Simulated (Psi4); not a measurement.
# C7H8OSi (SMILES C1=C[C@H]2C=C[Si@H](C=C2)O1): XLYP-D3(BJ)/def2-SVPD (density fitting)

What is the vertical singlet–triplet gap of C7H8OSi at XLYP-D3(BJ)/def2-SVPD (density fitting)? 

The results are computed with Psi4 1.11.

7 further runs of the same task are left out: 3 that didn't finish, 4 set aside as unsound or not needed.

### 1 Starting point

C7H8OSi has 17 atoms, charge 0, and is taken as a singlet. As SMILES, `C1=C[C@H]2C=C[Si@H](C=C2)O1`. The coordinates come from a GFN2-xTB relaxation.

Some bond lengths: C1–C2 1.327 Å, C2–C3 1.520 Å, C3–C4 1.510 Å, C4–C5 1.328 Å, C5–Si6 1.881 Å, Si6–C7 1.881 Å, C3–C8 1.510 Å, C7–C8 1.328 Å, C1–O9 1.347 Å, Si6–O9 1.655 Å, C1–H10 1.085 Å, C2–H11 1.079 Å, C3–H12 1.093 Å, C4–H13 1.084 Å, C5–H14 1.080 Å, Si6–H15 1.447 Å. Some angles: C1–C2–C3 126.8°, C2–C1–O9 127.9°, C2–C3–C4 108.9°, C2–C3–C8 108.9°, C4–C3–C8 113.4°, C3–C4–C5 122.1°, C4–C5–Si6 113.5°, C5–Si6–C7 99.1°, C5–Si6–O9 105.1°, C7–Si6–O9 105.1°.

### 2 Energy and gradient at XLYP-D3(BJ)/def2-SVPD (density fitting)

c7h8osi.xyz

```xyz
17
C7H8OSi
C     -0.712480    -1.787710     0.000000
C     -1.463190    -0.692980     0.000000
C     -0.974110     0.746540     0.000000
C     -0.182880     0.993460     1.262520
C      1.043590     0.513140     1.431360
Si     1.636060    -0.553320     0.000000
C      1.043590     0.513140    -1.431360
C     -0.182880     0.993460    -1.262520
O      0.632490    -1.869280     0.000000
H     -1.174010    -2.769640     0.000000
H     -2.533590    -0.830010     0.000000
H     -1.852770     1.397450     0.000000
H     -0.688340     1.569390     2.028920
H      1.581610     0.700160     2.348370
H      2.933610    -1.193370     0.000000
H      1.581610     0.700160    -2.348370
H     -0.688340     1.569390    -2.028920
```

run.py

```python
import psi4

psi4.set_memory('3300 MB')
psi4.set_num_threads(1)
psi4.set_output_file('c7h8osi.out', False)

with open('c7h8osi.xyz') as f:
    atoms = ''.join(f.readlines()[2:])
molecule = psi4.geometry('0 1\n' + atoms + 'no_reorient\nno_com')

psi4.set_options(dict(basis='def2-SVPD', reference='rks'))

result, w = psi4.gradient("xlyp-d3bj2b", molecule=molecule, return_wfn=True)
print('gradient / Eh bohr^-1')
print(result.np.round(6))
print(f'energy = {w.energy():.10f} Eh')
```

Started as:

```sh
python run.py
```

c7h8osi.out, shortened:

```text
[...]
  Running in cs symmetry.
[...]
  Nuclear repulsion =  520.892739533464123
[...]
  Multiplicity = 1
[...]
  Nalpha       = 36
  Nbeta        = 36
[...]
    Number of basis functions: 251
[...]
   @DF-RKS iter   1:  -635.33777965562024    6.60693e-01   6.97373e-03 DIIS/ADIIS
[...]
   @DF-RKS iter  14:  -636.23764559902611   -6.48015e-12   5.12022e-09 DIIS
[...]
    Orbital Energies [Eh]
    ---------------------
    Doubly Occupied:
       1Ap   -65.529141     2Ap   -18.815909     3Ap    -9.984733
       4Ap    -9.953017     1App   -9.945283     5Ap    -9.945269
       6Ap    -9.929600     2App   -9.916717     7Ap    -9.916716
       8Ap    -5.084939     9Ap    -3.508519     3App   -3.505100
      10Ap    -3.505084    11Ap    -0.941599    12Ap    -0.755663
      13Ap    -0.675467     4App   -0.671195    14Ap    -0.605389
      15Ap    -0.556535     5App   -0.504651    16Ap    -0.473801
      17Ap    -0.457433    18Ap    -0.448237    19Ap    -0.411656
       6App   -0.398437     7App   -0.377017    20Ap    -0.365436
      21Ap    -0.359261     8App   -0.336662    22Ap    -0.325175
      23Ap    -0.304390    24Ap    -0.273659     9App   -0.265872
      25Ap    -0.238480    10App   -0.227908    11App   -0.189398
[...]
  @DF-RKS Final Energy:  -636.23764559902611
   => Energetics <=
    Nuclear Repulsion Energy =            520.8927395334641233
    One-Electron Energy =               -1903.7761436625360147
    Two-Electron Energy =                 817.4938100440408562
    DFT Exchange-Correlation Energy =     -70.7749938229962225
    Empirical Dispersion Energy =          -0.0730576909987841
    VV10 Nonlocal Energy =                  0.0000000000000000
    Total Energy =                       -636.2376455990261093
[...]
 Multipole Moments:
 ------------------------------------------------------------------------------------
     Multipole            Electronic (a.u.)      Nuclear  (a.u.)        Total (a.u.)
 ------------------------------------------------------------------------------------
 L = 1.  Multiply by 2.5417464519 to convert [e a0] to [Debye]
 Dipole X            :        -35.2729840           35.0626966           -0.2102873
 Dipole Y            :         26.6685474          -26.2348599            0.4336875
 Dipole Z            :          0.0000000            0.0000000            0.0000000
 Magnitude           :                                                    0.4819809
[...]
  -Total Gradient:
     Atom            X                  Y                   Z
    ------   -----------------  -----------------  -----------------
       1       -0.000744537174     0.021543754059     0.000000000000
       2        0.015640674090    -0.017311991967     0.000000000000
       3        0.003093713395    -0.002945142846     0.000000000000
       4        0.013625948208    -0.007509704062     0.001371897097
       5       -0.027031511184     0.013642022960     0.001830138809
       6       -0.000941284285    -0.037793402813     0.000000000000
       7       -0.027031511184     0.013642022960    -0.001830138809
       8        0.013625948208    -0.007509704062    -0.001371897097
       9        0.006949343920     0.029108468099     0.000000000000
      10        0.004966953162     0.007990394863     0.000000000000
      11        0.011156529325     0.003796852439     0.000000000000
      12        0.004758131370    -0.003205820190     0.000000000000
[...]
```

Standard output:

```text
gradient / Eh bohr^-1
[[-0.000745  0.021544  0.      ]
 [ 0.015641 -0.017312  0.      ]
 [ 0.003094 -0.002945  0.      ]
 [ 0.013626 -0.00751   0.001372]
 [-0.027032  0.013642  0.00183 ]
 [-0.000941 -0.037793  0.      ]
 [-0.027032  0.013642 -0.00183 ]
 [ 0.013626 -0.00751  -0.001372]
 [ 0.006949  0.029108  0.      ]
 [ 0.004967  0.00799   0.      ]
 [ 0.011157  0.003797  0.      ]
 [ 0.004758 -0.003206  0.      ]
 [ 0.004595 -0.005266 -0.00958 ]
 [-0.005256 -0.001681 -0.011434]
 [-0.016752  0.000258  0.      ]
 [-0.005256 -0.001681  0.011434]
 [ 0.004595 -0.005266  0.00958 ]]
energy = -636.2376455990 Eh
```

Run time: 66 s. Hardware: 1 thread of Intel Xeon Platinum 8488C (Sapphire Rapids), shared host; peak memory 1.8 GiB.

### 3 The triplet

job.dat

```
memory 3300 mb

molecule system {
  0 3
  C     -0.712480    -1.787710     0.000000
  C     -1.463190    -0.692980     0.000000
  C     -0.974110     0.746540     0.000000
  C     -0.182880     0.993460     1.262520
  C      1.043590     0.513140     1.431360
  Si     1.636060    -0.553320     0.000000
  C      1.043590     0.513140    -1.431360
  C     -0.182880     0.993460    -1.262520
  O      0.632490    -1.869280     0.000000
  H     -1.174010    -2.769640     0.000000
  H     -2.533590    -0.830010     0.000000
  H     -1.852770     1.397450     0.000000
  H     -0.688340     1.569390     2.028920
  H      1.581610     0.700160     2.348370
  H      2.933610    -1.193370     0.000000
  H      1.581610     0.700160    -2.348370
  H     -0.688340     1.569390    -2.028920
  no_reorient
  no_com
}

set reference uks

e = gradient('xlyp-d3bj/def2-SVPD')
```

Started as:

```sh
psi4 -n 1 job.dat job.out
```

job.out, shortened:

```text
[...]
  Running in cs symmetry.
[...]
  Nuclear repulsion =  520.892739533464123
[...]
  Multiplicity = 3
[...]
  Nalpha       = 37
  Nbeta        = 35
[...]
    Number of basis functions: 251
[...]
   @DF-UKS iter   1:  -635.11876516311338    8.79707e-01   7.13899e-03 DIIS/ADIIS
[...]
   @DF-UKS iter  19:  -636.11047136482432   -3.75167e-12   9.76925e-09 DIIS
[...]
   @S^2 Observed:                2.002898612E+00
[...]
  @DF-UKS Final Energy:  -636.11047136482432
   => Energetics <=
    Nuclear Repulsion Energy =            520.8927395334641233
    One-Electron Energy =               -1903.1733317961363809
    Two-Electron Energy =                 816.9831946370678679
    DFT Exchange-Correlation Energy =     -70.7400160482212925
    Empirical Dispersion Energy =          -0.0730576909987841
    VV10 Nonlocal Energy =                  0.0000000000000000
    Total Energy =                       -636.1104713648243205
[...]
  -Total Gradient:
     Atom            X                  Y                   Z
    ------   -----------------  -----------------  -----------------
       1       -0.039006588995     0.045711433162     0.000000000000
       2        0.021128700633    -0.047793717727     0.000000000000
       3        0.006989490785    -0.001777956035     0.000000000000
       4        0.057936077103    -0.029129834936     0.009095382964
       5       -0.059808673647     0.038360394942     0.006067548307
       6       -0.020566078562    -0.052255677673     0.000000000000
       7       -0.059808673647     0.038360394942    -0.006067548307
       8        0.057936077103    -0.029129834936    -0.009095382964
       9        0.044404964678     0.046497598079     0.000000000000
      10        0.004203931486     0.009036979290     0.000000000000
      11        0.011851508317     0.004396110933     0.000000000000
      12        0.004451974906    -0.002257058711     0.000000000000
[...]
```

It took 2.2 min on 1 thread of Intel Xeon Platinum 8488C (Sapphire Rapids), shared host; peak memory 1.8 GiB.

### 4 Results

Level: XLYP-D3(BJ)/def2-SVPD (density fitting).

| quantity | value |
| --- | --- |
| singlet: total energy | -636.23765 Eh |
| singlet: dipole moment | 1.23 D |
| singlet: HOMO energy | -5.15 eV |
| singlet: LUMO energy | -1.80 eV |
| singlet: HOMO–LUMO gap | 3.35 eV |
| singlet: dispersion energy | -191.81 kJ/mol |
| singlet: largest force on an atom | 1.944 eV/Å |
| triplet: total energy | -636.11047 Eh |
| triplet: dipole moment | 2.24 D |
| triplet: HOMO energy (highest over α and β) | -2.02 eV |
| triplet: dispersion energy | -191.81 kJ/mol |
| triplet: ⟨S²⟩ | 2.003 |
| triplet: largest force on an atom | 3.667 eV/Å |
| vertical energy of the triplet above the singlet | 3.461 eV |

What this shows: At this shape the triplet lies 3.46 eV (80 kcal/mol) above the singlet. The largest force (singlet) is 1.94 eV/Å: the shape isn't a stationary point for this species at this level.
